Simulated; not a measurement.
# BSe: one candidate of a structure search, part 2 of 2

Where does this trial cell of BSe go when cell and atoms are let free?

DFT PBE, scalar-relativistic, plane waves, PAW.

### Step 4. Final relaxation

The end of the coarse run is made exact in the group found at a tolerance of 0.06 Å and reduced to its primitive cell.

File input.yaml:

```yaml
crystal:
  lattice:
    - [3.2678890255, 0.0, 0.0]
    - [-1.6339445128, 2.8300749129, 0.0]
    - [0.0, 0.0, 7.2255666615]
  atoms:
    - { symbol: B, position: [0.3333333333, 0.6666666667, 0.3776092273] }
    - { symbol: B, position: [0.6666666667, 0.3333333333, 0.8776092273] }
    - { symbol: Se, position: [0.3333333333, 0.6666666667, 0.9955257027] }
    - { symbol: Se, position: [0.6666666667, 0.3333333333, 0.4955257027] }
basis:
  ecutwfc: 420
kpoints:
  mp_grid: { grid: [18, 18, 6] }
hamiltonian:
  xc: pbe
scf:
  occupations: { method: gaussian, width: 0.1 }
output:
  forces: true
  stress: true
  eigenvalues: true
relax:
  adjacent_minimum: "off"
  f_tol: 0.01
  max_steps: 80
  cell: { stress_tol: 0.05 }
```

On the command line:

```
dft run input.yaml --threads 1 --pin off --max-ram 2048MiB --backend cpu --events-out ev --progress --plain --runs-dir out
```

The program printed:

```text
Warning: RAYON_NUM_THREADS=1 ignored (pool sized by the plan → 1); use --threads N
Engine: dft, aarch64-unknown-linux-gnu
Pseudopotentials: kind: paw
Pseudopotential: B, paw, valence charge 3, recommended cutoff 420 eV (normal), B.paw
Pseudopotential: Se, paw, valence charge 16, recommended cutoff 420 eV (normal), Se.paw
Functional definition: PBE
  parameter kappa = 0.804
  parameter beta = 0.06672455060314922
  exchange = pbe_x(kappa = kappa, mu = beta*pi^2/3)
  correlation = pbe_c(beta = beta)
Crystal: 4 atoms, lattice volume = 66.825 Å³
Basis set: ecut = 420 eV, 1321 PW (Γ), exchange–correlation on 48×48×100 points (8 copies of the dense FFT grid, shifted against one another)
Bands: 23, of which v1, the nominal top of the filled ones, is band 19 counted from 1 (18 counted from 0)
Symmetry: 12 space group operations
Space group: P63mc (ITA 186), of the structure as read, at distance tolerance 4.1e-5 Å
k-points: 148 of 1944 (time reversal used)
Non-local potential: B, projectors of the file, l = 0: 2, l = 1: 2, l = 2: 1
Non-local potential: Se, projectors of the file, l = 0: 2, l = 1: 2, l = 2: 3, l = 3: 1
PAW form: soft (Blöchl's): semilocal exchange-correlation on the pseudo side does not see the compensation charge
PAW one-centre angular grid: B, 110 points (default); XC on 64 Gauss nodes
PAW one-centre angular grid: Se, 590 points (default); XC on 64 Gauss nodes
Initial density: superposition of atomic densities (neutral atoms: chi_scale 0, normalization atom), corrected by the library's trained network
Initial wavefunctions: pseudopotential atomic-orbital guess
Functional: x = pbe(κ = 0.804, μ = 0.2195149727645171), c = pbe(β = 0.06672455060314922)
SCF iter   1: F=—  HF=-11247.193569 eV  |F-HF|=—  |Δ(HF+E_count)|=         —  Δρ=4.19e-3  dr2=1.37e-2  ethr=1.77e-3  ⟨swp⟩=5.3  Hψ=14884  notcnv=0
preconditioner: auto → LDOS  [metal: Δε(μ)=0.030 eV  Ē_g=10.132 eV  σ=0.100 eV  W_gap=0.17  n_scr=22 (ndim 8)  ℏωp=19.3 eV  f_vac=0.016  D(μ)=1.16/eV (n_scr^D=4)  β→1.0]
SCF iter   2: F=—  HF=-11247.193766 eV  |F-HF|=—  |Δ(HF+E_count)|=   1.97e-4  Δρ=1.85e-3  dr2=3.45e-3  ethr=3.60e-5  ⟨swp⟩=2.0  Hψ=6412  notcnv=0  defer=13
SCF iter   3: F=—  HF=-11247.192607 eV  |F-HF|=—  |Δ(HF+E_count)|=   1.16e-3  Δρ=3.28e-4  dr2=7.03e-5  ethr=9.07e-6  ⟨swp⟩=2.8  Hψ=5897  notcnv=0  defer=13
SCF iter   4: F=—  HF=-11247.192638 eV  |F-HF|=—  |Δ(HF+E_count)|=   3.04e-5  Δρ=8.11e-5  dr2=4.00e-6  ethr=1.85e-7  ⟨swp⟩=2.0  Hψ=6208  notcnv=0  defer=13
SCF iter   5: F=—  HF=-11247.192638 eV  |F-HF|=—  |Δ(HF+E_count)|=   8.02e-7  Δρ=2.81e-5  dr2=5.25e-7  ethr=1.05e-8  ⟨swp⟩=2.0  Hψ=6208  notcnv=0  defer=13
SCF iter   6: F=-11247.192638 eV  HF=-11247.192638 eV  |F-HF|=1.08e-8  |Δ(HF+E_count)|=   8.33e-8  Δρ=8.23e-6  dr2=4.41e-8  ethr=2.63e-10  ⟨swp⟩=5.5  Hψ=15670  notcnv=0
SCF 1 converged in 6 iterations: F = -11247.192638 eV  dr2 = 4.41e-8
relax step   1: F+E_penalty+E_count = -11247.19263840 eV  Δ(F+E_penalty+E_count) = +0.000e0 eV  max|allowed force component| = 6.072e-2 eV/Å  Δτ_max = 0.0000 Å  P = +0.077 GPa  Ω = 66.825 Å³  (6 SCF iters, dr2 threshold 1.00e-7 eV, accepted)
Crystal: 4 atoms, lattice volume = 67.234 Å³
Basis set: ecut = 420 eV, 1345 PW (Γ), exchange–correlation on 48×48×100 points (8 copies of the dense FFT grid, shifted against one another)
Initial density: handed on by an earlier stage of this run
Initial wavefunctions: those handed on with the density
iter 1 solved again at ethr=9.55e-7 eV; its pass at ethr=3.10e-3 eV (dr2=3.63e-4 eV) is discarded
SCF iter   1: F=—  HF=-11247.192806 eV  |F-HF|=—  |Δ(HF+E_count)|=         —  Δρ=6.27e-4  dr2=3.45e-4  ethr=9.55e-7  ⟨swp⟩=2.1  Hψ=18862  notcnv=0
preconditioner: auto → LDOS  [metal: Δε(μ)=0.012 eV  Ē_g=10.115 eV  σ=0.100 eV  W_gap=0.07  n_scr=22 (ndim 8)  ℏωp=19.2 eV  f_vac=0.018  D(μ)=1.13/eV (n_scr^D=4)  β→1.0]
SCF iter   2: F=—  HF=-11247.192723 eV  |F-HF|=—  |Δ(HF+E_count)|=   8.28e-5  Δρ=3.08e-4  dr2=9.10e-5  ethr=9.07e-7  ⟨swp⟩=2.1  Hψ=4946  notcnv=0
SCF iter   3: F=—  HF=-11247.192694 eV  |F-HF|=—  |Δ(HF+E_count)|=   2.93e-5  Δρ=3.66e-5  dr2=1.30e-6  ethr=2.39e-7  ⟨swp⟩=2.0  Hψ=4690  notcnv=0
SCF iter   4: F=-11247.192694 eV  HF=-11247.192694 eV  |F-HF|=9.75e-8  |Δ(HF+E_count)|=   1.62e-7  Δρ=1.19e-5  dr2=1.35e-7  ethr=6.06e-10  ⟨swp⟩=5.9  Hψ=15985  notcnv=0
SCF 2 converged in 4 iterations: F = -11247.192694 eV  dr2 = 1.35e-7
relax step   2: F+E_penalty+E_count = -11247.19269371 eV  Δ(F+E_penalty+E_count) = -5.532e-5 eV  max|allowed force component| = 1.074e-2 eV/Å  Δτ_max = 0.0063 Å  P = -0.309 GPa  Ω = 67.234 Å³  energy of the carried Pulay correction = -1.760e-4 eV  (4 SCF iters, dr2 threshold 2.30e-7 eV, accepted)
Crystal: 4 atoms, lattice volume = 67.090 Å³
iter 1 solved again at ethr=1.85e-7 eV; its pass at ethr=3.10e-3 eV (dr2=7.02e-5 eV) is discarded
SCF iter   1: F=—  HF=-11247.193185 eV  |F-HF|=—  |Δ(HF+E_count)|=         —  Δρ=2.63e-4  dr2=7.21e-5  ethr=1.85e-7  ⟨swp⟩=2.1  Hψ=18577  notcnv=0
preconditioner: auto → LDOS  [metal: Δε(μ)=0.013 eV  Ē_g=10.126 eV  σ=0.100 eV  W_gap=0.07  n_scr=22 (ndim 8)  ℏωp=19.2 eV  f_vac=0.015  D(μ)=1.13/eV (n_scr^D=4)  β→1.0]
SCF iter   2: F=—  HF=-11247.193171 eV  |F-HF|=—  |Δ(HF+E_count)|=   1.40e-5  Δρ=1.50e-4  dr2=2.16e-5  ethr=1.85e-7  ⟨swp⟩=2.0  Hψ=4749  notcnv=0
SCF iter   3: F=-11247.193164 eV  HF=-11247.193164 eV  |F-HF|=6.77e-9  |Δ(HF+E_count)|=   7.65e-6  Δρ=1.26e-5  dr2=1.28e-7  ethr=1.05e-9  ⟨swp⟩=4.4  Hψ=17498  notcnv=0
SCF 3 converged in 3 iterations: F = -11247.193164 eV  dr2 = 1.28e-7
relax step   3: F+E_penalty+E_count = -11247.19316373 eV  Δ(F+E_penalty+E_count) = -4.700e-4 eV  max|allowed force component| = 9.850e-3 eV/Å  Δτ_max = 0.0015 Å  P = -0.090 GPa  Ω = 67.090 Å³  energy of the carried Pulay correction = -1.141e-4 eV  (3 SCF iters, dr2 threshold 4.00e-7 eV, accepted)
Crystal: 4 atoms, lattice volume = 67.042 Å³
iter 1 solved again at ethr=2.86e-8 eV; its pass at ethr=3.10e-3 eV (dr2=1.09e-5 eV) is discarded
SCF iter   1: F=—  HF=-11247.193205 eV  |F-HF|=—  |Δ(HF+E_count)|=         —  Δρ=9.28e-5  dr2=9.62e-6  ethr=2.86e-8  ⟨swp⟩=2.0  Hψ=17216  notcnv=0
preconditioner: auto → LDOS  [metal: Δε(μ)=0.013 eV  Ē_g=10.130 eV  σ=0.100 eV  W_gap=0.07  n_scr=22 (ndim 8)  ℏωp=19.2 eV  f_vac=0.015  D(μ)=1.13/eV (n_scr^D=4)  β→1.0]
SCF iter   2: F=—  HF=-11247.193206 eV  |F-HF|=—  |Δ(HF+E_count)|=   9.01e-7  Δρ=4.69e-5  dr2=1.44e-6  ethr=2.53e-8  ⟨swp⟩=2.0  Hψ=4596  notcnv=0
SCF iter   3: F=—  HF=-11247.193206 eV  |F-HF|=—  |Δ(HF+E_count)|=   3.50e-7  Δρ=9.77e-6  dr2=9.77e-8  ethr=3.78e-9  ⟨swp⟩=2.0  Hψ=4588  notcnv=0
SCF iter   4: F=-11247.193206 eV  HF=-11247.193206 eV  |F-HF|=4.66e-9  |Δ(HF+E_count)|=   1.40e-8  Δρ=2.11e-6  dr2=3.95e-9  ethr=7.04e-11  ⟨swp⟩=4.3  Hψ=13225  notcnv=0
SCF 4 converged in 4 iterations: F = -11247.193206 eV  dr2 = 3.95e-9
relax step   4: F+E_penalty+E_count = -11247.19320565 eV  Δ(F+E_penalty+E_count) = -4.192e-5 eV  max|allowed force component| = 6.093e-3 eV/Å  Δτ_max = 0.0001 Å  P = -0.029 GPa  Ω = 67.042 Å³  energy of the carried Pulay correction = -9.352e-5 eV  (4 SCF iters, dr2 threshold 2.68e-8 eV, accepted)
Initial wavefunctions: pseudopotential atomic-orbital guess (no wavefunctions were taken with the density)
iter 1 solved again at ethr=7.79e-8 eV; its pass at ethr=3.10e-3 eV (dr2=2.96e-5 eV) is discarded
SCF iter   1: F=—  HF=-11247.192712 eV  |F-HF|=—  |Δ(HF+E_count)|=         —  Δρ=2.28e-4  dr2=7.50e-7  ethr=7.79e-8  ⟨swp⟩=3.0  Hψ=24007  notcnv=0
preconditioner: auto → LDOS  [metal: Δε(μ)=0.013 eV  Ē_g=10.130 eV  σ=0.100 eV  W_gap=0.07  n_scr=22 (ndim 8)  ℏωp=19.2 eV  f_vac=0.016  D(μ)=1.13/eV (n_scr^D=4)  β→1.0]
SCF iter   2: F=—  HF=-11247.193306 eV  |F-HF|=—  |Δ(HF+E_count)|=   5.94e-4  Δρ=3.56e-6  dr2=1.35e-8  ethr=1.97e-9  ⟨swp⟩=2.0  Hψ=4639  notcnv=0
SCF iter   3: F=—  HF=-11247.193306 eV  |F-HF|=—  |Δ(HF+E_count)|=   6.59e-9  Δρ=1.74e-6  dr2=2.27e-9  ethr=3.55e-11  ⟨swp⟩=2.0  Hψ=6223  notcnv=0
SCF iter   4: F=—  HF=-11247.193306 eV  |F-HF|=—  |Δ(HF+E_count)|=   1.77e-9  Δρ=5.10e-7  dr2=1.86e-10  ethr=5.99e-12  ⟨swp⟩=2.0  Hψ=6221  notcnv=0
SCF iter   5: F=—  HF=-11247.193306 eV  |F-HF|=—  |Δ(HF+E_count)|=  1.22e-10  Δρ=1.83e-7  dr2=4.16e-11  ethr=1.00e-12  ⟨swp⟩=4.1  Hψ=12473  notcnv=0
SCF iter   6: F=-11247.193306 eV  HF=-11247.193306 eV  |F-HF|=0.00e0  |Δ(HF+E_count)|=    0.00e0  Δρ=4.50e-8  dr2=1.26e-12  ethr=1.00e-12  ⟨swp⟩=4.0  Hψ=10689  notcnv=0
SCF 5 converged in 6 iterations: F = -11247.193306 eV  dr2 = 1.26e-12
relax step   5: F+E_penalty+E_count = -11247.19330637 eV  Δ(F+E_penalty+E_count) = -1.007e-4 eV  max|allowed force component| = 6.110e-3 eV/Å  Δτ_max = 0.0000 Å  P = -0.027 GPa  Ω = 67.042 Å³  stress off target by 3.15e-2 GPa  SCF on the basis re-selected at this cell (its energy is not comparable with the rows above)  (6 SCF iters)
basis re-selected at this cell: Δ(F+E_penalty+E_count) = -1.007e-4 eV, ΔP = +0.002 GPa vs the last step (what re-selecting the basis moved, of the pressure what is left beyond the Pulay correction that the steps carried, after the strain that the cell walked since its last selection, with what the two solves' SCF thresholds leave and, on support functions, any second-order correction that the steps lacked; it is no measure of the basis error at this ecutwfc). This SCF's stress stands 3.15e-2 GPa from its target on what of the cell is left free (relax.cell.stress_tol is 5.00e-2 GPa) and its largest allowed force component is 6.11e-3 eV/Å (relax.f_tol is 1.00e-2 eV/Å): within both
SCF converged after 6 iterations
Free energy (F): -11247.193306 eV
Harris-Foulkes:  -11247.193306 eV  (|F-HF|=0.00e0)
Internal energy: -11247.187639 eV  (E = F + TS)
E sigma→0 (E₀):  -11247.190473 eV
Entropy (-TS):   -0.005667 eV (-1.417 meV/atom)
Fermi energy:    9.351887 eV
--- Per-component energies (eV) ---
  E_band       = -779.700905
  E_kinetic    = 323.876811
  E_local      = -5114.237215  (includes V_loc(G=0)·N_el)
  E_nonlocal   = -1162.906289
  E_hartree    = 2506.362960
  E_xc         = -269.287362
  E_vxc        = -268.337002  (∫ρ·V_xc dr)
  E_paw        = -3981.565491  (= ΣΔE_a)
  E_vpaw       = 429.178111  (= ΣTr[D̂ρ^β])
  E_aug_tail   = -0.001256  (compensation charges beyond the density's cutoff)
  E_ewald      = -3549.429798
  E_smearing   = -0.005667  (= −TS)
  E_closure    = -0.000000  (closes the sum)
  Σ components = -11247.193306   (vs F -11247.193306, Δ=0.00e0)
--- Forces (eV/Å), atoms counted from 1 ---
  atom   1  B     -0.00000000     0.00000000     0.00611019
  atom   2  B     -0.00000000    -0.00000000     0.00611019
  atom   3  Se     0.00000000     0.00000000    -0.00610994
  atom   4  Se    -0.00000000    -0.00000000    -0.00610994
  max |Σ_I F_I| component: 5.19e-7 eV/Å
--- Stress (GPa, compression-positive) ---
       -0.031471      -0.000000      -0.000000
       -0.000000      -0.031471      -0.000000
       -0.000000      -0.000000      -0.018353
  P = ⅓ Tr σ = -0.0271 GPa (-0.271 kbar)
--- Band table (eV; the first three rows and the last of 148) ---
  k-point 0: bands = ["-40.4331", "-40.4331", "-40.4331", "-40.4331", "-40.4047", "-40.4047", "-40.4046", "-40.4046", "-40.3997", "-40.3995", "-8.1268", "-7.6805", "0.9039", "4.6435", "6.3552", "6.3552", "6.6827", "6.6827", "7.5839", "10.9132", "11.3236", "11.7026", "11.7026"]
  k-point 1: bands = ["-40.4331", "-40.4331", "-40.4331", "-40.4331", "-40.4047", "-40.4047", "-40.4046", "-40.4046", "-40.3997", "-40.3995", "-8.0999", "-7.7139", "1.0631", "4.1154", "6.3754", "6.3754", "6.6588", "6.6588", "8.2322", "10.9284", "11.3033", "11.7460", "11.7460"]
  k-point 2: bands = ["-40.4331", "-40.4331", "-40.4331", "-40.4331", "-40.4047", "-40.4047", "-40.4046", "-40.4046", "-40.3996", "-40.3995", "-8.0246", "-7.8024", "1.5248", "3.1569", "6.4317", "6.4317", "6.5950", "6.5950", "9.5300", "10.9575", "11.2631", "11.8648", "11.8648"]
  k-point 147: bands = ["-40.4307", "-40.4307", "-40.4297", "-40.4297", "-40.4059", "-40.4059", "-40.4057", "-40.4057", "-40.3964", "-40.3964", "-5.3625", "-5.3625", "-0.3268", "-0.3268", "1.6800", "1.6800", "4.9886", "4.9886", "8.7940", "8.7940", "11.8045", "11.8045", "15.5116"]
--- Relaxed structure (4 steps of the walk, 4 accepted, 1 SCFs on fresh bases) ---
  F+E_penalty+E_count = -11247.19330637 eV   max|allowed force component| = 6.110e-3 eV/Å   (the final SCF, on the basis selected at the relaxed cell)
  cell:  # Å, volume = 67.0417 Å³
    - [3.2707223276626745, 2.889257377591009e-11, 1.2685756999905411e-30]
    - [-1.635361163856359, 2.8325286244664007, 1.2448083805098258e-19]
    - [-2.286171242428259e-33, 3.1781653175766355e-19, 7.236477822559891]
  atoms:
    - { symbol: B, position: [0.33333333333333337, 0.6666666666666667, 0.37828079852879776] }
    - { symbol: B, position: [0.6666666666666666, 0.3333333333333333, 0.8782807985287977] }
    - { symbol: Se, position: [0.33333333333333337, 0.6666666666666667, 0.9948541314712017] }
    - { symbol: Se, position: [0.6666666666666666, 0.3333333333333333, 0.494854131471202] }
```

Wall time 1.8 min (1 thread of Arm Neoverse V1, shared host); peak memory 0.5 GiB.

Step by step:

| step | E - E(step 1) (eV/cell) | largest force component (eV/Å) | pressure (GPa) | volume (Å³) |
| --- | --- | --- | --- | --- |
| 1 | 0.0000 | 0.0607 | 0.08 | 66.82 |
| 2 | -0.0001 | 0.0107 | -0.31 | 67.23 |
| 3 | -0.0005 | 0.0098 | -0.09 | 67.09 |
| 4 | -0.0006 | 0.0061 | -0.03 | 67.04 |
| 5 | -0.0007 | 0.0061 | -0.03 | 67.04 |

Step 1 is the start. Step 5 repeats the geometry before it on a plane-wave basis chosen anew for that cell, so its energy need not be comparable with the rows above.

|  | before | after | change |
| --- | --- | --- | --- |
| a (Å) | 3.268 | 3.271 | +0.1 % |
| b (Å) | 3.268 | 3.271 | +0.1 % |
| c (Å) | 7.226 | 7.236 | +0.2 % |
| volume (Å³/atom) | 16.71 | 16.76 | +0.3 % |
| shortest distance (Å) | 2.070 | 2.068 | -0.1 % |
| space group (0.01 Å) | P6_3mc | P6_3mc | same |

Forces and stress were held to the start's 12 operations: a distortion of lower symmetry was not tested.

### Step 5. Results

The summary covers parts 1 to 2. Changes of volume or cell count from the first structure of part 1.

```
                              quantity                                                                       value
symmetry at the end (tolerance 0.05 Å)                                                space group P6_3mc (No. 186)
                     conventional cell  a = 3.271 Å, b = 3.271 Å, c = 7.236 Å, α = 90.00°, β = 90.00°, γ = 120.00°
                                volume                                                               16.76 Å³/atom
              energy over the elements                                                               +0.70 eV/atom
                       gap on the mesh                                                                none (metal)
```

In words: The space group P6_3mc (No. 186) is kept, and the volume per atom grows by 13.8 % from the first guess. With a positive formation energy it can't be a ground state. No finished test with a distortion of lower symmetry is shown, so the end may be a saddle point. The final runs have no spin polarisation, so no magnetic state was tried and one may lie lower.
